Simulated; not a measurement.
# MoW2: what a guessed cell relaxes into, part 2 of 3

The task: take a trial cell of MoW2 to zero force and stress.

DFT PBE, scalar-relativistic, plane waves, PAW. Earlier steps stand in the parts before.

## Step 4: Spin check on a coarse mesh

input.yaml reads:

```yaml
crystal:
  lattice:
    - [4.5032345494, 0.0, 0.0]
    - [-2.2516172747, 3.899915519, 0.0]
    - [0.0, 0.0, 2.735451963]
  atoms:
    - { symbol: Mo, position: [0.0, 0.0, 0.0], spin: 1.0 }
    - { symbol: W, position: [0.3333333333, 0.6666666667, 0.3309593865] }
    - { symbol: W, position: [0.6666666667, 0.3333333333, 0.6690406135] }
basis:
  ecutwfc: 420
kpoints:
  mp_grid: { grid: [6, 6, 6] }
hamiltonian:
  xc: pbe
scf:
  occupations: { method: gaussian, width: 0.1 }
  lower_state_search: "off"
output:
  forces: true
  stress: true
  eigenvalues: true
  populations: true
magnetization:
  spin_polarized: true
```

Run with:

```
$ dft run input.yaml --threads 1 --pin off --max-ram 2560MiB --backend cpu --events-out ev --progress --plain --runs-dir out
```

The log of the run, shortened:

```text
[...]
SCF converged after 15 iterations
Magnetization: -0.0000 μB (21.0000 up, 21.0000 down)
Absolute magnetization: 0.0000 μB (∫|ρ↑−ρ↓|, with the PAW one-centre terms)
Spin contamination: 0.0000 ħ² per cell (⟨S²⟩ above its minimum at these occupations)
Per-site moments (μB) at R_I (Å): [(4.8789447868733e-7, 1.1283739347375), (-1.436022140682805e-6, 1.1283739347375), (-1.4360221407024448e-6, 1.1283739347375)]
[...]
        0.157027      -0.000000       0.000000
       -0.000000       0.157027      -0.000000
        0.000000      -0.000000      -0.123119
  P = ⅓ Tr σ = 0.0636 GPa (0.636 kbar)
--- Band table (eV; the first three rows and the last of 68) ---
[... band rows left out ...]
[...]
--- Löwdin populations: 3 sites ---
  site symbol       q [e]    m [muB]
     0     Mo     14.0566     0.0000
     1      W     13.7848    -0.0000
     2      W     13.7848    -0.0000
  spilling = 0.008901 (of n_electrons = 42.000000)
```

Wall time 13 s (1 thread of Intel Xeon at 2.70GHz, shared host); peak memory 0.39 GiB.

By site:

```tsv
atom	Löwdin electrons
Mo1	14.06
W2	13.78
W3	13.78
```

The Löwdin counts miss 0.37 of the 42 electrons, which the atomic orbitals do not span, so they are no charges.

The same cell is solved with trial moments on Mo. The largest site moment that stays is 0.00 μB and the cell's total 0.00 μB. The workflow keeps spin only above 0.25 μB on a site, so the next run goes without spin.

## Step 5: Relaxation on the finer mesh

The end of the coarse run is made exact in the group found at a tolerance of 0.06 Å and reduced to its primitive cell.

input.yaml reads:

```yaml
crystal:
  lattice:
    - [4.5032345494, 0.0, 0.0]
    - [-2.2516172747, 3.899915519, 0.0]
    - [0.0, 0.0, 2.735451963]
  atoms:
    - { symbol: Mo, position: [0.0, 0.0, 0.0] }
    - { symbol: W, position: [0.3333333333, 0.6666666667, 0.3309593865] }
    - { symbol: W, position: [0.6666666667, 0.3333333333, 0.6690406135] }
basis:
  ecutwfc: 420
kpoints:
  mp_grid: { grid: [12, 12, 16] }
hamiltonian:
  xc: pbe
scf:
  occupations: { method: gaussian, width: 0.1 }
output:
  forces: true
  stress: true
  eigenvalues: true
relax:
  adjacent_minimum: "off"
  f_tol: 0.01
  max_steps: 80
  cell: { stress_tol: 0.05 }
```

Run with:

```
$ dft run input.yaml --threads 1 --pin off --max-ram 2560MiB --backend cpu --events-out ev --progress --plain --runs-dir out
```

The log of the run:

```text
Warning: RAYON_NUM_THREADS=1 ignored (pool sized by the plan → 1); use --threads N
Engine: dft, x86_64-unknown-linux-gnu
Pseudopotentials: kind: paw
Pseudopotential: Mo, paw, valence charge 14, recommended cutoff 420 eV (normal), Mo.paw
Pseudopotential: W, paw, valence charge 14, recommended cutoff 420 eV (normal), W.paw
Functional definition: PBE
  parameter kappa = 0.804
  parameter beta = 0.06672455060314922
  exchange = pbe_x(kappa = kappa, mu = beta*pi^2/3)
  correlation = pbe_c(beta = beta)
Crystal: 3 atoms, lattice volume = 48.041 Å³
Basis set: ecut = 420 eV, 939 PW (Γ), exchange–correlation on 64×64×40 points (8 copies of the dense FFT grid, shifted against one another)
Bands: 26, of which v1, the nominal top of the filled ones, is band 21 counted from 1 (20 counted from 0)
Symmetry: 12 space group operations
Space group: P-3m1 (ITA 164), of the structure as read, at distance tolerance 3.6e-5 Å
k-points: 255 of 2304
Non-local potential: Mo, projectors of the file, l = 0: 3, l = 1: 2, l = 2: 2, l = 3: 1
Non-local potential: W, projectors of the file, l = 0: 3, l = 1: 2, l = 2: 2, l = 3: 1
PAW form: soft (Blöchl's): semilocal exchange-correlation on the pseudo side does not see the compensation charge
PAW one-centre angular grid: Mo, 590 points (default); XC on 64 Gauss nodes
PAW one-centre angular grid: W, 590 points (default); XC on 64 Gauss nodes
Initial density: superposition of atomic densities (neutral atoms: chi_scale 0, normalization atom), corrected by the library's trained network
Initial wavefunctions: pseudopotential atomic-orbital guess
Functional: x = pbe(κ = 0.804, μ = 0.2195149727645171), c = pbe(β = 0.06672455060314922)
SCF iter   1: F=—  HF=-25725.676707 eV  |F-HF|=—  |Δ(HF+E_count)|=         —  Δρ=2.48e-3  dr2=3.15e-3  ethr=1.77e-3  ⟨swp⟩=5.1  Hψ=26933  notcnv=0
preconditioner: auto → none  [metal: Δε(μ)=0.004 eV  Ē_g=4.981 eV  σ=0.100 eV  W_gap=0.02  n_scr=8 (ndim 8)  ℏωp=22.7 eV  f_vac=0.000  D(μ)=1.53/eV (n_scr^D=8)  sad-step TF]
SCF iter   2: F=—  HF=-25725.676959 eV  |F-HF|=—  |Δ(HF+E_count)|=   2.52e-4  Δρ=1.66e-3  dr2=1.97e-3  ethr=7.51e-6  ⟨swp⟩=1.4  Hψ=9532  notcnv=0
SCF iter   3: F=—  HF=-25725.676837 eV  |F-HF|=—  |Δ(HF+E_count)|=   1.23e-4  Δρ=2.86e-4  dr2=1.75e-5  ethr=4.69e-6  ⟨swp⟩=2.0  Hψ=8076  notcnv=0
SCF iter   4: F=—  HF=-25725.676834 eV  |F-HF|=—  |Δ(HF+E_count)|=   3.13e-6  Δρ=4.50e-5  dr2=8.30e-7  ethr=4.16e-8  ⟨swp⟩=2.0  Hψ=11115  notcnv=0
iter 5 did not close the SCF: its close was put off for the readings that it lacked (scf_convergence_deferred on its scf_iter line)
SCF iter   5: F=-25725.676834 eV  HF=-25725.676834 eV  |F-HF|=3.92e-8  |Δ(HF+E_count)|=   1.56e-8  Δρ=1.04e-5  dr2=6.14e-8  ethr=1.98e-9  ⟨swp⟩=2.0  Hψ=10886  notcnv=0
SCF iter   6: F=-25725.676834 eV  HF=-25725.676834 eV  |F-HF|=3.60e-10  |Δ(HF+E_count)|=   2.09e-9  Δρ=1.62e-6  dr2=3.72e-10  ethr=1.46e-10  ⟨swp⟩=3.9  Hψ=23531  notcnv=0
SCF 1 converged in 6 iterations: F = -25725.676834 eV  dr2 = 3.72e-10
relax step   1: F+E_penalty+E_count = -25725.67683362 eV  Δ(F+E_penalty+E_count) = +0.000e0 eV  max|allowed force component| = 7.403e-3 eV/Å  Δτ_max = 0.0000 Å  P = +0.086 GPa  Ω = 48.041 Å³  (6 SCF iters, dr2 threshold 1.00e-7 eV, accepted)
Crystal: 3 atoms, lattice volume = 48.074 Å³
Initial density: handed on by an earlier stage of this run
Initial wavefunctions: those handed on with the density
iter 1 solved again at ethr=2.53e-6 eV; its pass at ethr=3.10e-3 eV (dr2=1.06e-3 eV) is discarded
SCF iter   1: F=—  HF=-25725.678458 eV  |F-HF|=—  |Δ(HF+E_count)|=         —  Δρ=1.85e-3  dr2=1.08e-3  ethr=2.53e-6  ⟨swp⟩=1.9  Hψ=38414  notcnv=0
preconditioner: auto → none  [metal: Δε(μ)=0.007 eV  Ē_g=4.980 eV  σ=0.100 eV  W_gap=0.04  n_scr=8 (ndim 8)  ℏωp=22.7 eV  f_vac=0.000  D(μ)=1.66/eV (n_scr^D=8)]
SCF iter   2: F=—  HF=-25725.678167 eV  |F-HF|=—  |Δ(HF+E_count)|=   2.91e-4  Δρ=7.27e-4  dr2=1.11e-4  ethr=2.53e-6  ⟨swp⟩=2.2  Hψ=9020  notcnv=0
SCF iter   3: F=—  HF=-25725.678150 eV  |F-HF|=—  |Δ(HF+E_count)|=   1.77e-5  Δρ=1.46e-4  dr2=3.01e-6  ethr=2.65e-7  ⟨swp⟩=2.3  Hψ=9576  notcnv=0
iter 4 did not close the SCF: its close was put off for the readings that it lacked (scf_convergence_deferred on its scf_iter line)
SCF iter   4: F=-25725.678150 eV  HF=-25725.678150 eV  |F-HF|=1.62e-8  |Δ(HF+E_count)|=   6.91e-7  Δρ=1.02e-5  dr2=3.22e-8  ethr=7.16e-9  ⟨swp⟩=1.4  Hψ=7350  notcnv=0
iter 5 did not close the SCF: its close was put off for the readings that it lacked (scf_convergence_deferred on its scf_iter line)
SCF iter   5: F=-25725.678150 eV  HF=-25725.678150 eV  |F-HF|=1.56e-10  |Δ(HF+E_count)|=   6.87e-9  Δρ=2.45e-6  dr2=1.25e-9  ethr=7.66e-11  ⟨swp⟩=2.0  Hψ=11503  notcnv=0
SCF iter   6: F=-25725.678150 eV  HF=-25725.678150 eV  |F-HF|=7.28e-12  |Δ(HF+E_count)|=  1.24e-10  Δρ=4.73e-7  dr2=2.36e-11  ethr=2.97e-12  ⟨swp⟩=1.0  Hψ=16901  notcnv=0
SCF 2 converged in 6 iterations: F = -25725.678150 eV  dr2 = 2.36e-11
relax step   2: F+E_penalty+E_count = -25725.67815024 eV  Δ(F+E_penalty+E_count) = -1.317e-3 eV  max|allowed force component| = 2.051e-2 eV/Å  Δτ_max = 0.0023 Å  P = -0.118 GPa  Ω = 48.074 Å³  energy of the carried Pulay correction = -1.374e-5 eV  (6 SCF iters, dr2 threshold 3.00e-7 eV, accepted)
Crystal: 3 atoms, lattice volume = 48.026 Å³
iter 1 solved again at ethr=2.21e-7 eV; its pass at ethr=3.10e-3 eV (dr2=9.29e-5 eV) is discarded
SCF iter   1: F=—  HF=-25725.678504 eV  |F-HF|=—  |Δ(HF+E_count)|=         —  Δρ=6.84e-4  dr2=1.40e-4  ethr=2.21e-7  ⟨swp⟩=2.7  Hψ=34461  notcnv=0
preconditioner: auto → none  [metal: Δε(μ)=0.001 eV  Ē_g=4.983 eV  σ=0.100 eV  W_gap=0.01  n_scr=8 (ndim 8)  ℏωp=22.7 eV  f_vac=0.000  D(μ)=1.64/eV (n_scr^D=8)]
SCF iter   2: F=—  HF=-25725.678463 eV  |F-HF|=—  |Δ(HF+E_count)|=   4.15e-5  Δρ=2.84e-4  dr2=1.63e-5  ethr=2.21e-7  ⟨swp⟩=2.3  Hψ=9846  notcnv=0
SCF iter   3: F=—  HF=-25725.678462 eV  |F-HF|=—  |Δ(HF+E_count)|=   1.20e-6  Δρ=5.81e-5  dr2=4.72e-7  ethr=3.87e-8  ⟨swp⟩=1.7  Hψ=7857  notcnv=0
iter 4 did not close the SCF: its close was put off for the readings that it lacked (scf_convergence_deferred on its scf_iter line)
SCF iter   4: F=-25725.678462 eV  HF=-25725.678462 eV  |F-HF|=2.74e-9  |Δ(HF+E_count)|=   7.34e-8  Δρ=5.15e-6  dr2=7.02e-9  ethr=1.12e-9  ⟨swp⟩=2.0  Hψ=8642  notcnv=0
iter 5 did not close the SCF: its close was put off for the readings that it lacked (scf_convergence_deferred on its scf_iter line)
SCF iter   5: F=-25725.678462 eV  HF=-25725.678462 eV  |F-HF|=3.64e-12  |Δ(HF+E_count)|=  9.31e-10  Δρ=1.10e-6  dr2=1.95e-10  ethr=1.67e-11  ⟨swp⟩=2.0  Hψ=11483  notcnv=0
SCF iter   6: F=-25725.678462 eV  HF=-25725.678462 eV  |F-HF|=7.28e-12  |Δ(HF+E_count)|=  2.55e-11  Δρ=2.33e-7  dr2=8.30e-12  ethr=1.00e-12  ⟨swp⟩=1.0  Hψ=18246  notcnv=0
SCF 3 converged in 6 iterations: F = -25725.678462 eV  dr2 = 8.30e-12
relax step   3: F+E_penalty+E_count = -25725.67846185 eV  Δ(F+E_penalty+E_count) = -3.116e-4 eV  max|allowed force component| = 3.256e-2 eV/Å  Δτ_max = 0.0033 Å  P = +0.151 GPa  Ω = 48.026 Å³  energy of the carried Pulay correction = +5.554e-6 eV  (6 SCF iters, dr2 threshold 3.00e-7 eV, accepted)
Crystal: 3 atoms, lattice volume = 48.089 Å³
iter 1 solved again at ethr=8.14e-8 eV; its pass at ethr=3.10e-3 eV (dr2=3.42e-5 eV) is discarded
SCF iter   1: F=—  HF=-25725.678453 eV  |F-HF|=—  |Δ(HF+E_count)|=         —  Δρ=4.35e-4  dr2=4.48e-5  ethr=8.14e-8  ⟨swp⟩=2.7  Hψ=34659  notcnv=0
preconditioner: auto → none  [metal: Δε(μ)=0.015 eV  Ē_g=4.977 eV  σ=0.100 eV  W_gap=0.09  n_scr=8 (ndim 8)  ℏωp=22.7 eV  f_vac=0.000  D(μ)=1.63/eV (n_scr^D=8)]
SCF iter   2: F=—  HF=-25725.678437 eV  |F-HF|=—  |Δ(HF+E_count)|=   1.59e-5  Δρ=2.00e-4  dr2=6.52e-6  ethr=8.14e-8  ⟨swp⟩=2.8  Hψ=11010  notcnv=0
SCF iter   3: F=—  HF=-25725.678437 eV  |F-HF|=—  |Δ(HF+E_count)|=   8.35e-8  Δρ=3.55e-5  dr2=1.71e-7  ethr=1.55e-8  ⟨swp⟩=1.0  Hψ=6630  notcnv=0
iter 4 did not close the SCF: its close was put off for the readings that it lacked (scf_convergence_deferred on its scf_iter line)
SCF iter   4: F=-25725.678437 eV  HF=-25725.678437 eV  |F-HF|=1.20e-10  |Δ(HF+E_count)|=   4.29e-8  Δρ=3.07e-6  dr2=1.35e-9  ethr=4.08e-10  ⟨swp⟩=2.3  Hψ=10505  notcnv=0
iter 5 did not close the SCF: its close was put off for the readings that it lacked (scf_convergence_deferred on its scf_iter line)
SCF iter   5: F=-25725.678437 eV  HF=-25725.678437 eV  |F-HF|=3.64e-11  |Δ(HF+E_count)|=  2.55e-10  Δρ=6.75e-7  dr2=9.10e-11  ethr=3.22e-12  ⟨swp⟩=2.4  Hψ=11438  notcnv=0
SCF iter   6: F=-25725.678437 eV  HF=-25725.678437 eV  |F-HF|=3.64e-12  |Δ(HF+E_count)|=  7.28e-12  Δρ=6.96e-8  dr2=1.85e-12  ethr=1.00e-12  ⟨swp⟩=1.0  Hψ=14300  notcnv=0
SCF 4 converged in 6 iterations: F = -25725.678437 eV  dr2 = 1.85e-12
relax step   4: F+E_penalty+E_count = -25725.67843729 eV  Δ(F+E_penalty+E_count) = +2.457e-5 eV  max|allowed force component| = 1.883e-2 eV/Å  Δτ_max = 0.0030 Å  P = -0.215 GPa  Ω = 48.089 Å³  energy of the carried Pulay correction = -1.965e-5 eV  (6 SCF iters, dr2 threshold 9.01e-8 eV, accepted)
Crystal: 3 atoms, lattice volume = 48.053 Å³
iter 1 solved again at ethr=2.04e-8 eV; its pass at ethr=3.10e-3 eV (dr2=8.58e-6 eV) is discarded
SCF iter   1: F=—  HF=-25725.678541 eV  |F-HF|=—  |Δ(HF+E_count)|=         —  Δρ=2.16e-4  dr2=1.32e-5  ethr=2.04e-8  ⟨swp⟩=3.2  Hψ=36509  notcnv=0
preconditioner: auto → none  [metal: Δε(μ)=0.011 eV  Ē_g=4.981 eV  σ=0.100 eV  W_gap=0.06  n_scr=8 (ndim 8)  ℏωp=22.7 eV  f_vac=0.000  D(μ)=1.64/eV (n_scr^D=8)]
SCF iter   2: F=—  HF=-25725.678531 eV  |F-HF|=—  |Δ(HF+E_count)|=   1.03e-5  Δρ=9.38e-5  dr2=1.53e-6  ethr=2.04e-8  ⟨swp⟩=2.6  Hψ=10123  notcnv=0
iter 3 did not close the SCF: its close was put off for the readings that it lacked (scf_convergence_deferred on its scf_iter line)
SCF iter   3: F=-25725.678531 eV  HF=-25725.678531 eV  |F-HF|=1.11e-8  |Δ(HF+E_count)|=   2.77e-8  Δρ=1.86e-5  dr2=4.71e-8  ethr=3.64e-9  ⟨swp⟩=1.3  Hψ=6930  notcnv=0
iter 4 did not close the SCF: its close was put off for the readings that it lacked (scf_convergence_deferred on its scf_iter line)
SCF iter   4: F=-25725.678531 eV  HF=-25725.678531 eV  |F-HF|=2.18e-11  |Δ(HF+E_count)|=   1.09e-8  Δρ=1.22e-6  dr2=2.62e-10  ethr=1.12e-10  ⟨swp⟩=2.0  Hψ=9173  notcnv=0
iter 5 did not close the SCF: its close was put off for the readings that it lacked (scf_convergence_deferred on its scf_iter line)
SCF iter   5: F=-25725.678531 eV  HF=-25725.678531 eV  |F-HF|=0.00e0  |Δ(HF+E_count)|=  1.46e-11  Δρ=2.86e-7  dr2=1.19e-11  ethr=1.00e-12  ⟨swp⟩=2.5  Hψ=11620  notcnv=0
SCF iter   6: F=-25725.678531 eV  HF=-25725.678531 eV  |F-HF|=0.00e0  |Δ(HF+E_count)|=    0.00e0  Δρ=4.27e-8  dr2=3.21e-13  ethr=1.00e-12  ⟨swp⟩=1.0  Hψ=14280  notcnv=0
SCF 5 converged in 6 iterations: F = -25725.678531 eV  dr2 = 3.21e-13
relax step   5: F+E_penalty+E_count = -25725.67853076 eV  Δ(F+E_penalty+E_count) = -9.347e-5 eV  max|allowed force component| = 6.715e-5 eV/Å  Δτ_max = 0.0011 Å  P = -0.001 GPa  Ω = 48.053 Å³  energy of the carried Pulay correction = -5.033e-6 eV  (6 SCF iters, dr2 threshold 2.42e-7 eV, accepted)
Initial wavefunctions: pseudopotential atomic-orbital guess (no wavefunctions were taken with the density)
iter 1 solved again at ethr=8.12e-9 eV; its pass at ethr=3.10e-3 eV (dr2=3.41e-6 eV) is discarded
SCF iter   1: F=—  HF=-25725.678540 eV  |F-HF|=—  |Δ(HF+E_count)|=         —  Δρ=2.38e-5  dr2=1.93e-8  ethr=8.12e-9  ⟨swp⟩=3.8  Hψ=46552  notcnv=0
preconditioner: auto → none  [metal: Δε(μ)=0.010 eV  Ē_g=4.981 eV  σ=0.100 eV  W_gap=0.06  n_scr=8 (ndim 8)  ℏωp=22.7 eV  f_vac=0.000  D(μ)=1.64/eV (n_scr^D=8)]
SCF iter   2: F=—  HF=-25725.678533 eV  |F-HF|=—  |Δ(HF+E_count)|=   7.23e-6  Δρ=1.17e-5  dr2=4.16e-9  ethr=4.59e-11  ⟨swp⟩=2.2  Hψ=9685  notcnv=0
SCF iter   3: F=—  HF=-25725.678533 eV  |F-HF|=—  |Δ(HF+E_count)|=   6.48e-8  Δρ=8.95e-7  dr2=7.96e-11  ethr=9.91e-12  ⟨swp⟩=2.8  Hψ=11518  notcnv=0
iter 4 did not close the SCF: its close was put off for the readings that it lacked (scf_convergence_deferred on its scf_iter line)
SCF iter   4: F=-25725.678533 eV  HF=-25725.678533 eV  |F-HF|=2.55e-11  |Δ(HF+E_count)|=  2.91e-10  Δρ=1.63e-7  dr2=2.56e-12  ethr=1.00e-12  ⟨swp⟩=1.1  Hψ=7124  notcnv=0
iter 5 did not close the SCF: its close was put off for the readings that it lacked (scf_convergence_deferred on its scf_iter line)
SCF iter   5: F=-25725.678533 eV  HF=-25725.678533 eV  |F-HF|=1.46e-11  |Δ(HF+E_count)|=  1.46e-11  Δρ=2.82e-8  dr2=1.90e-13  ethr=1.00e-12  ⟨swp⟩=1.0  Hψ=6630  notcnv=0
iter 6 did not close the SCF: its close was put off for the readings that it lacked (scf_convergence_deferred on its scf_iter line)
SCF iter   6: F=-25725.678533 eV  HF=-25725.678533 eV  |F-HF|=7.28e-12  |Δ(HF+E_count)|=  1.09e-11  Δρ=6.28e-9  dr2=1.27e-14  ethr=1.00e-12  ⟨swp⟩=1.0  Hψ=6630  notcnv=0
iter 7 did not close the SCF: its close was put off for the readings that it lacked (scf_convergence_deferred on its scf_iter line)
SCF iter   7: F=-25725.678533 eV  HF=-25725.678533 eV  |F-HF|=1.09e-11  |Δ(HF+E_count)|=  3.64e-12  Δρ=1.41e-9  dr2=2.55e-16  ethr=1.00e-12  ⟨swp⟩=1.0  Hψ=6630  notcnv=0
SCF iter   8: F=-25725.678533 eV  HF=-25725.678533 eV  |F-HF|=0.00e0  |Δ(HF+E_count)|=  3.64e-12  Δρ=2.41e-10  dr2=2.38e-17  ethr=1.00e-12  ⟨swp⟩=2.4  Hψ=16651  notcnv=0
SCF 6 converged in 8 iterations: F = -25725.678533 eV  dr2 = 2.38e-17
relax step   6: F+E_penalty+E_count = -25725.67853276 eV  Δ(F+E_penalty+E_count) = -1.996e-6 eV  max|allowed force component| = 6.609e-5 eV/Å  Δτ_max = 0.0000 Å  P = -0.001 GPa  Ω = 48.053 Å³  stress off target by 3.44e-3 GPa  SCF on the basis re-selected at this cell (its energy is not comparable with the rows above)  (8 SCF iters)
basis re-selected at this cell: Δ(F+E_penalty+E_count) = -1.996e-6 eV, ΔP = -0.000 GPa vs the last step (what re-selecting the basis moved, of the pressure what is left beyond the Pulay correction that the steps carried, after the strain that the cell walked since its last selection, with what the two solves' SCF thresholds leave and, on support functions, any second-order correction that the steps lacked; it is no measure of the basis error at this ecutwfc). This SCF's stress stands 3.44e-3 GPa from its target on what of the cell is left free (relax.cell.stress_tol is 5.00e-2 GPa) and its largest allowed force component is 6.61e-5 eV/Å (relax.f_tol is 1.00e-2 eV/Å): within both
SCF converged after 8 iterations
Free energy (F): -25725.678533 eV
Harris-Foulkes:  -25725.678533 eV  (|F-HF|=0.00e0)
Internal energy: -25725.670346 eV  (E = F + TS)
E sigma→0 (E₀):  -25725.674440 eV
Entropy (-TS):   -0.008186 eV (-2.729 meV/atom)
Fermi energy:    21.759371 eV
--- Per-component energies (eV) ---
  E_band       = -232.777375
  E_kinetic    = 1339.345686
  E_local      = -2012.656476  (includes V_loc(G=0)·N_el)
  E_nonlocal   = 143.114256
  E_hartree    = 698.527614
  E_xc         = -717.095645
  E_vxc        = -706.242730  (∫ρ·V_xc dr)
  E_paw        = -20325.884240  (= ΣΔE_a)
  E_vpaw       = -393.393257  (= ΣTr[D̂ρ^β])
  E_aug_tail   = -0.000083  (compensation charges beyond the density's cutoff)
  E_ewald      = -4851.021458
  E_smearing   = -0.008186  (= −TS)
  E_closure    = 0.000000  (closes the sum)
  Σ components = -25725.678533   (vs F -25725.678533, Δ=0.00e0)
--- Forces (eV/Å), atoms counted from 1 ---
  atom   1  Mo     0.00000000     0.00000000     0.00000000
  atom   2  W      0.00000000    -0.00000000     0.00006609
  atom   3  W     -0.00000000     0.00000000    -0.00006609
  max |Σ_I F_I| component: 2.10e-30 eV/Å
--- Stress (GPa, compression-positive) ---
       -0.003444       0.000000       0.000000
       -0.000000      -0.003444       0.000000
        0.000000       0.000000       0.003312
  P = ⅓ Tr σ = -0.0012 GPa (-0.012 kbar)
--- Band table (eV; the first three rows and the last of 255) ---
  k-point 0: bands = ["-52.3147", "-52.2186", "-39.3992", "-16.8352", "-16.8352", "-16.3252", "-16.3252", "-16.1334", "-16.0253", "-13.4473", "-13.4473", "-13.0063", "12.8975", "17.4759", "17.8530", "19.1232", "19.1232", "19.3151", "19.3151", "20.4811", "20.4811", "20.4898", "23.5662", "23.5662", "24.1621", "24.1621"]
  k-point 1: bands = ["-52.3122", "-52.2169", "-39.3954", "-16.8293", "-16.8293", "-16.3227", "-16.3227", "-16.1666", "-16.0596", "-13.4449", "-13.4449", "-13.0414", "13.0203", "17.5975", "18.0623", "18.8955", "18.8955", "19.3549", "19.3549", "20.4283", "20.4283", "20.6254", "23.5549", "23.5549", "24.1643", "24.1643"]
  k-point 2: bands = ["-52.3049", "-52.2121", "-39.3844", "-16.8123", "-16.8123", "-16.3158", "-16.3158", "-16.2602", "-16.1566", "-13.4382", "-13.4382", "-13.1406", "13.3764", "17.9442", "18.4439", "18.4439", "18.6719", "19.2977", "19.2977", "20.2637", "20.2637", "21.0330", "23.5002", "23.5002", "24.2570", "24.2570"]
  k-point 254: bands = ["-52.2105", "-52.2105", "-39.2980", "-17.0221", "-17.0221", "-16.7336", "-16.3831", "-16.3831", "-16.2093", "-13.8470", "-13.3759", "-13.3759", "16.6950", "16.6950", "16.9832", "19.5188", "19.5188", "19.5788", "19.6883", "19.6883", "19.8503", "21.9945", "21.9945", "22.2674", "26.5208", "27.2845"]
--- Relaxed structure (5 steps of the walk, 5 accepted, 1 SCFs on fresh bases) ---
  F+E_penalty+E_count = -25725.67853276 eV   max|allowed force component| = 6.609e-5 eV/Å   (the final SCF, on the basis selected at the relaxed cell)
  cell:  # Å, volume = 48.0527 Å³
    - [4.491130558063311, -1.3360317953653245e-32, 1.7096870134766601e-18]
    - [-2.2455652790316556, 3.88943315499541, -8.54843506738329e-19]
    - [1.0385350009675943e-18, -1.123142843533832e-33, 2.750905485006924]
  atoms:
    - { symbol: Mo, position: [2.1622592200921275e-35, -3.08649305191547e-36, -5.284694873829664e-20] }
    - { symbol: W, position: [0.33333333333333337, 0.6666666666666667, 0.3312781021583443] }
    - { symbol: W, position: [0.6666666666666667, 0.33333333333333337, 0.6687218978416558] }
```

Wall time 2.3 min (1 thread of Intel Xeon at 2.70GHz, shared host); peak memory 0.57 GiB.

Relaxation path:

```csv
step,energy from step 1 (eV/cell),largest force component (eV/Å),pressure (GPa),volume (Å³)
1,0.0000,0.0074,0.09,48.04
2,-0.0013,0.0205,-0.12,48.07
3,-0.0016,0.0326,0.15,48.03
4,-0.0016,0.0188,-0.21,48.09
5,-0.0017,0.0001,0.00,48.05
6,-0.0017,0.0001,0.00,48.05
```

Step 1 is the start. Step 6 repeats the geometry before it on a plane-wave basis chosen anew for that cell, so its energy need not be comparable with the rows above.

|  | before | after | change |
| --- | --- | --- | --- |
| a (Å) | 4.503 | 4.491 | -0.3 % |
| b (Å) | 4.503 | 4.491 | -0.3 % |
| c (Å) | 2.735 | 2.751 | +0.6 % |
| volume (Å³/atom) | 16.01 | 16.02 | 0.0 % |
| shortest distance (Å) | 2.735 | 2.748 | +0.5 % |
| space group (0.01 Å) | P-3m1 | P-3m1 | same |

Forces and stress were held to the start's 12 operations: a distortion of lower symmetry was not tested.

(Continued in part 3 of 3.)
